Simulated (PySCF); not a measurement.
**Changing the system itself: LiSe**

How does LiSe answer to another spin, charge, distance or environment?

Computed with PySCF 2.14.0. Level: method and basis as typed in the scripts.

2 further runs of the same task are left out: 2 that didn't finish.

### Step 1. Where the work starts

LiSe: 2 atoms, charge 0, spin multiplicity 2.

Bond lengths: Li1–Se2 2.232 Å.

### Step 2. Base script

The input, input.py:

```python
from pyscf import gto, scf

mol = gto.M(
    atom='Li 0 0 0; Se 0 0 2.232',
    basis='sto-3g',
    charge=0,
    spin=1,
    verbose=4,
)
mf = scf.UHF(mol)
mf = mf.density_fit(auxbasis='def2-universal-jkfit')
mf.kernel()
mf.dip_moment()
print('orbital energies (hartree):', [e[max(0, n-3):n+3].round(4) for e, n in zip(mf.mo_energy, mol.nelec)])
```

The run is started by

```bash
> OMP_NUM_THREADS=1 python input.py
```

The log of this run is left out.

It gives: E(SCF) = -2380.922641 Eh, 11 cycles, ⟨S²⟩ = 0.764, μ = 4.23 D.

The bond length is a typed value, not an optimised one.

### Step 3. Bond 4.464 Å

Edit 1 changes bond length: 2.232 Å → 4.464 Å.

Changes to input.py since step 2:

```diff
@@ -3,3 +3,3 @@
 mol = gto.M(
-    atom='Li 0 0 0; Se 0 0 2.232',
+    atom='Li 0 0 0; Se 0 0 4.464',
     basis='sto-3g',
```

The run is started by

```bash
> OMP_NUM_THREADS=1 python input.py
```

Log:

```text
PySCF version 2.14.0

[INPUT] verbose = 4
[INPUT] num. atoms = 2
[INPUT] num. electrons = 37
[INPUT] charge = 0
[INPUT] spin (= nelec alpha-beta = 2S) = 1
[INPUT] symmetry False subgroup None
[INPUT] Mole.unit = angstrom
[INPUT] Symbol           X                Y                Z      unit          X                Y                Z       unit  Magmom
[INPUT]  1 Li     0.000000000000   0.000000000000   0.000000000000 AA    0.000000000000   0.000000000000   0.000000000000 Bohr   0.0
[INPUT]  2 Se     0.000000000000   0.000000000000   4.464000000000 AA    0.000000000000   0.000000000000   8.435737420058 Bohr   0.0

nuclear repulsion = 12.0914147656452
number of shells = 11
number of NR pGTOs = 69
number of NR cGTOs = 23
basis = sto-3g
ecp = {}

******** <class 'pyscf.df.df_jk.DFUHF'> ********
method = DFUHF
initial guess = minao
damping factor = 0
level_shift factor = 0
DIIS = <class 'pyscf.scf.diis.CDIIS'>
diis_start_cycle = 1
diis_space = 8
diis_damp = 0
SCF conv_tol = 1e-09
SCF conv_tol_grad = None
SCF max_cycles = 50
direct_scf = False
number electrons alpha = 19  beta = 18
Set gradient conv threshold to 3.16228e-05
******** <class 'pyscf.df.df.DF'> ********
auxbasis = def2-universal-jkfit
init E= -2377.00967634068
[... the frontier-level lines of each cycle are left out ...]

cycle= 1 E= -2380.63089025268  delta_E= -3.62  |g|= 0.0942  |ddm|=  1.4
cycle= 2 E= -2379.85707575829  delta_E= 0.774  |g|= 0.616  |ddm|= 2.59
cycle= 3 E= -2380.31709680389  delta_E= -0.46  |g|= 0.332  |ddm|= 0.732
cycle= 4 E= -2380.83163194029  delta_E= -0.515  |g|= 0.0652  |ddm|= 1.65
cycle= 5 E= -2380.841786541  delta_E= -0.0102  |g|= 0.0319  |ddm|= 0.172
cycle= 6 E= -2380.84529457636  delta_E= -0.00351  |g|= 0.00907  |ddm|= 0.145
cycle= 7 E= -2380.84577790948  delta_E= -0.000483  |g|= 0.0039  |ddm|= 0.0618
cycle= 8 E= -2380.84594421177  delta_E= -0.000166  |g|= 0.000503  |ddm|= 0.0629
cycle= 9 E= -2380.84594526494  delta_E= -1.05e-06  |g|= 0.000111  |ddm|= 0.00497
cycle= 10 E= -2380.84594532053  delta_E= -5.56e-08  |g|= 2.13e-05  |ddm|= 0.000772
cycle= 11 E= -2380.84594532302  delta_E= -2.49e-09  |g|= 6.76e-07  |ddm|= 0.000217
cycle= 12 E= -2380.84594532302  delta_E= -9.09e-13  |g|= 5.65e-08  |ddm|= 5.09e-06
Extra cycle  E= -2380.84594532302  delta_E= -4.55e-13  |g|= 2.2e-08  |ddm|= 1.96e-07
converged SCF energy = -2380.84594532302  <S^2> = 1.7510609  2S+1 = 2.8291772
Dipole moment(X, Y, Z, Debye): -0.00000,  0.00000,  0.90245
orbital energies (hartree): [array([-0.3549, -0.3549, -0.2962,  0.1096,  0.1963,  0.1963]), array([-0.5796, -0.2402, -0.1701,  0.1341,  0.1341,  0.142 ])]
```

Wall time 0.61 s (1 thread of Arm Neoverse V2, shared host).

This run: E(SCF) = -2380.845945 Eh (+2.0870 eV from the base), 12 cycles, ⟨S²⟩ = 1.751, μ = 0.90 D (reversed against the base).

⟨S²⟩ = 1.75 against 0.75 for a pure state: the determinant is spin-contaminated.

### Step 4. PCM, ε = 78.36

Edit 2 changes solvent: none (gas phase) → PCM, ε = 78.36.

Changes to input.py since step 2:

```diff
@@ -1,2 +1,2 @@
-from pyscf import gto, scf
+from pyscf import gto, scf, solvent
 
@@ -11,2 +11,4 @@
 mf = mf.density_fit(auxbasis='def2-universal-jkfit')
+mf = solvent.PCM(mf)
+mf.with_solvent.eps = 78.36
 mf.kernel()
```

The run is started by

```bash
> OMP_NUM_THREADS=1 python input.py
```

Log:

```text
[... 11 set-up lines left out, the same as in an earlier log ...]
[INPUT]  2 Se     0.000000000000   0.000000000000   2.232000000000 AA    0.000000000000   0.000000000000   4.217868710029 Bohr   0.0
[... 1 set-up line left out, the same as in an earlier log ...]
nuclear repulsion = 24.1828295312903
[... 6 set-up lines left out, the same as in an earlier log ...]
******** <class 'pyscf.solvent._attach_solvent.PCMDFUHF'> ********
method = PCMDFUHF
[... 12 set-up lines left out, the same as in an earlier log ...]
******** <class 'pyscf.solvent.pcm.PCM'> (In testing) ********
[... 1 set-up line left out, the same as in an earlier log ...]
WARN: PCM is an experimental feature. It is still in testing.
Features and APIs may be changed in the future.
[... 1 set-up line left out, the same as in an earlier log ...]
lebedev_order = 29 (302 grids per sphere)
eps = 78.36
frozen = False
[... 3 set-up lines left out, the same as in an earlier log ...]
PCM E_diel = -0.0535554409390641
Solvent Energy = -0.0535554409390641
init E= -2377.29569125851
[... the frontier-level lines of each cycle are left out ...]

PCM E_diel = -0.0322717497360484
Solvent Energy = -0.0322717497360484
cycle= 1 E= -2380.89055407154  delta_E= -3.59  |g|= 0.166  |ddm|= 1.34
PCM E_diel = -0.0162561016149405
Solvent Energy = -0.0162561016149405
cycle= 2 E= -2380.9327446109  delta_E= -0.0422  |g|= 0.0267  |ddm|= 0.525
PCM E_diel = -0.013607358112506
Solvent Energy = -0.013607358112506
cycle= 3 E= -2380.93417408292  delta_E= -0.00143  |g|= 0.0052  |ddm|= 0.102
PCM E_diel = -0.0135432452676584
Solvent Energy = -0.0135432452676584
cycle= 4 E= -2380.93426189219  delta_E= -8.78e-05  |g|= 0.0029  |ddm|= 0.0202
PCM E_diel = -0.0134799422705578
Solvent Energy = -0.0134799422705578
cycle= 5 E= -2380.93431044408  delta_E= -4.86e-05  |g|= 0.000951  |ddm|= 0.024
PCM E_diel = -0.0134730980423774
Solvent Energy = -0.0134730980423774
cycle= 6 E= -2380.93431602235  delta_E= -5.58e-06  |g|= 0.000275  |ddm|= 0.00932
PCM E_diel = -0.0134537718687113
Solvent Energy = -0.0134537718687113
cycle= 7 E= -2380.93431644968  delta_E= -4.27e-07  |g|= 4.28e-05  |ddm|= 0.00273
PCM E_diel = -0.0134566199969306
Solvent Energy = -0.0134566199969306
cycle= 8 E= -2380.93431645641  delta_E= -6.73e-09  |g|= 1.53e-05  |ddm|= 0.000254
PCM E_diel = -0.0134566993590342
Solvent Energy = -0.0134566993590342
cycle= 9 E= -2380.93431645742  delta_E= -1.01e-09  |g|= 3.63e-06  |ddm|= 0.000117
PCM E_diel = -0.0134568850788053
Solvent Energy = -0.0134568850788053
cycle= 10 E= -2380.93431645748  delta_E= -6.55e-11  |g|= 1.12e-06  |ddm|= 2.79e-05
PCM E_diel = -0.013456861389377
Solvent Energy = -0.013456861389377
Extra cycle  E= -2380.93431645749  delta_E= -4.55e-12  |g|= 7.68e-07  |ddm|= 4.26e-06
converged SCF energy = -2380.93431645749  <S^2> = 0.75744116  2S+1 = 2.0074274
Dipole moment(X, Y, Z, Debye): -0.00000,  0.00000, -5.13434
orbital energies (hartree): [array([-0.3   , -0.2764, -0.2498,  0.1133,  0.1966,  0.2033]), array([-0.6129, -0.2452, -0.2137,  0.1117,  0.1143,  0.2023])]
```

Run time: 1.3 s. Hardware: 1 thread of Arm Neoverse V2, shared host.

This run: E(SCF) = -2380.934316 Eh (-0.3177 eV from the base), 10 cycles, ⟨S²⟩ = 0.757, μ = 5.13 D.

### Step 5. Electric field 0.01 a.u.

Edit 3 changes electric field: none → 0.01 a.u.

Changes to input.py since step 2:

```diff
@@ -11,2 +11,7 @@
 mf = mf.density_fit(auxbasis='def2-universal-jkfit')
+field = 0.01  # electric field along z, atomic units
+h = mf.get_hcore() + field*mol.intor('int1e_r')[2]
+mf.get_hcore = lambda *args: h
+e_nuc = mol.energy_nuc() - field*mol.atom_charges() @ mol.atom_coords()[:, 2]
+mf.energy_nuc = lambda *args: e_nuc
 mf.kernel()
```

The run is started by

```bash
> OMP_NUM_THREADS=1 python input.py
```

Log:

```text
[... 37 set-up lines left out, the same as in an earlier log ...]
init E= -2377.27246833661
[... the frontier-level lines of each cycle are left out ...]

cycle= 1 E= -2380.82869563151  delta_E= -3.56  |g|= 0.203  |ddm|= 1.33
cycle= 2 E= -2380.90485590046  delta_E= -0.0762  |g|= 0.037  |ddm|= 0.869
cycle= 3 E= -2380.90734302217  delta_E= -0.00249  |g|= 0.00996  |ddm|= 0.128
cycle= 4 E= -2380.90767275292  delta_E= -0.00033  |g|= 0.00516  |ddm|= 0.0438
cycle= 5 E= -2380.90784526663  delta_E= -0.000173  |g|= 0.00333  |ddm|= 0.036
cycle= 6 E= -2380.90797184536  delta_E= -0.000127  |g|= 0.0017  |ddm|= 0.0461
cycle= 7 E= -2380.9080101463  delta_E= -3.83e-05  |g|= 0.000463  |ddm|= 0.0345
cycle= 8 E= -2380.90801219561  delta_E= -2.05e-06  |g|= 0.00021  |ddm|= 0.00662
cycle= 9 E= -2380.90801261815  delta_E= -4.23e-07  |g|= 7.93e-05  |ddm|= 0.00296
cycle= 10 E= -2380.90801267332  delta_E= -5.52e-08  |g|= 3.21e-05  |ddm|= 0.000999
cycle= 11 E= -2380.90801268165  delta_E= -8.33e-09  |g|= 5.8e-06  |ddm|= 0.000473
cycle= 12 E= -2380.90801268184  delta_E= -1.9e-10  |g|= 1.94e-06  |ddm|= 4.99e-05
Extra cycle  E= -2380.90801268185  delta_E= -1.41e-11  |g|= 1.03e-06  |ddm|= 7.54e-06
converged SCF energy = -2380.90801268185  <S^2> = 0.78351048  2S+1 = 2.0332344
Dipole moment(X, Y, Z, Debye): -0.00000,  0.00000, -3.15447
orbital energies (hartree): [array([-0.2742, -0.2498, -0.2246,  0.0756,  0.186 ,  0.1987]), array([-0.5801, -0.2109, -0.1765,  0.0726,  0.1164,  0.1941])]
```

It took 0.53 s on 1 thread of Arm Neoverse V2, shared host.

This run: E(SCF) = -2380.908013 Eh (+0.3981 eV from the base), 12 cycles, ⟨S²⟩ = 0.784, μ = 3.15 D.

### Step 6. Charge +1 (triplet)

Edit 4 changes charge: 0 → 1; spin (2S): 1 → 2.

Changes to input.py since step 2:

```diff
@@ -5,4 +5,4 @@
     basis='sto-3g',
-    charge=0,
-    spin=1,
+    charge=1,
+    spin=2,
     verbose=4,
```

The run is started by

```bash
> OMP_NUM_THREADS=1 python input.py
```

Log:

```text
[... 4 set-up lines left out, the same as in an earlier log ...]
[INPUT] num. electrons = 36
[INPUT] charge = 1
[INPUT] spin (= nelec alpha-beta = 2S) = 2
[... 26 set-up lines left out, the same as in an earlier log ...]
number electrons alpha = 19  beta = 17
[... 3 set-up lines left out, the same as in an earlier log ...]
init E= -2377.24213581757
[... the frontier-level lines of each cycle are left out ...]

cycle= 1 E= -2380.73368552373  delta_E= -3.49  |g|= 0.12  |ddm|= 1.46
cycle= 2 E= -2380.74462659033  delta_E= -0.0109  |g|= 0.0191  |ddm|= 0.246
cycle= 3 E= -2380.74524396379  delta_E= -0.000617  |g|= 0.00499  |ddm|= 0.0622
cycle= 4 E= -2380.7453046578  delta_E= -6.07e-05  |g|= 0.00142  |ddm|= 0.0217
cycle= 5 E= -2380.74531087695  delta_E= -6.22e-06  |g|= 0.000304  |ddm|= 0.00881
cycle= 6 E= -2380.74531121074  delta_E= -3.34e-07  |g|= 4.24e-05  |ddm|= 0.00216
cycle= 7 E= -2380.74531121736  delta_E= -6.62e-09  |g|= 3.43e-06  |ddm|= 0.00028
cycle= 8 E= -2380.7453112174  delta_E= -3.73e-11  |g|= 6.47e-07  |ddm|= 1.41e-05
Extra cycle  E= -2380.7453112174  delta_E= 2.73e-12  |g|= 2.45e-07  |ddm|= 1.92e-06
converged SCF energy = -2380.7453112174  <S^2> = 2.0048591  2S+1 = 3.0032376

WARN: System has nonzero charge 1; the dipole moment is origin-dependent.
Location of origin: [0. 0. 0.]

Dipole moment(X, Y, Z, Debye): -0.00000, -0.00000,  2.55728
orbital energies (hartree): [array([-0.6292, -0.6292, -0.6008, -0.1214, -0.0493, -0.0493]), array([-1.9959, -0.8672, -0.5403, -0.1628, -0.1628, -0.1183])]
```

It took 0.51 s on 1 thread of Arm Neoverse V2, shared host.

Outcome: E(SCF) = -2380.745311 Eh (+4.8254 eV from the base), 8 cycles, ⟨S²⟩ = 2.005.

The dipole of an ion depends on the origin.

### Step 7. All runs together

```csv
run,E(SCF) (hartree),from base (eV),cycles,"gap, α spin (eV)",SCF dipole (D)
base,-2380.922641,0,11,8.82,4.23
bond 4.464 Å,-2380.845945,+2.0870,12,11.04,0.90
"PCM, ε = 78.36",-2380.934316,-0.3177,10,9.88,5.13
electric field 0.01 a.u.,-2380.908013,+0.3981,12,8.17,3.15
charge +1 (triplet),-2380.745311,+4.8254,8,13.05,n/a
```

What this shows: Of the runs whose energies can be compared, “bond 4.464 Å” moves the SCF energy most (+2.087 eV). A continuum solvent with ε = 78.36 lowers the energy by 0.318 eV. At the SCF level, going to the triplet with one electron fewer costs 4.83 eV at fixed geometry, which need not be the lowest ionisation. With bond 4.464 Å the frontier gap moves by over 1.5 eV, which can mean another electronic state rather than the bond length alone.
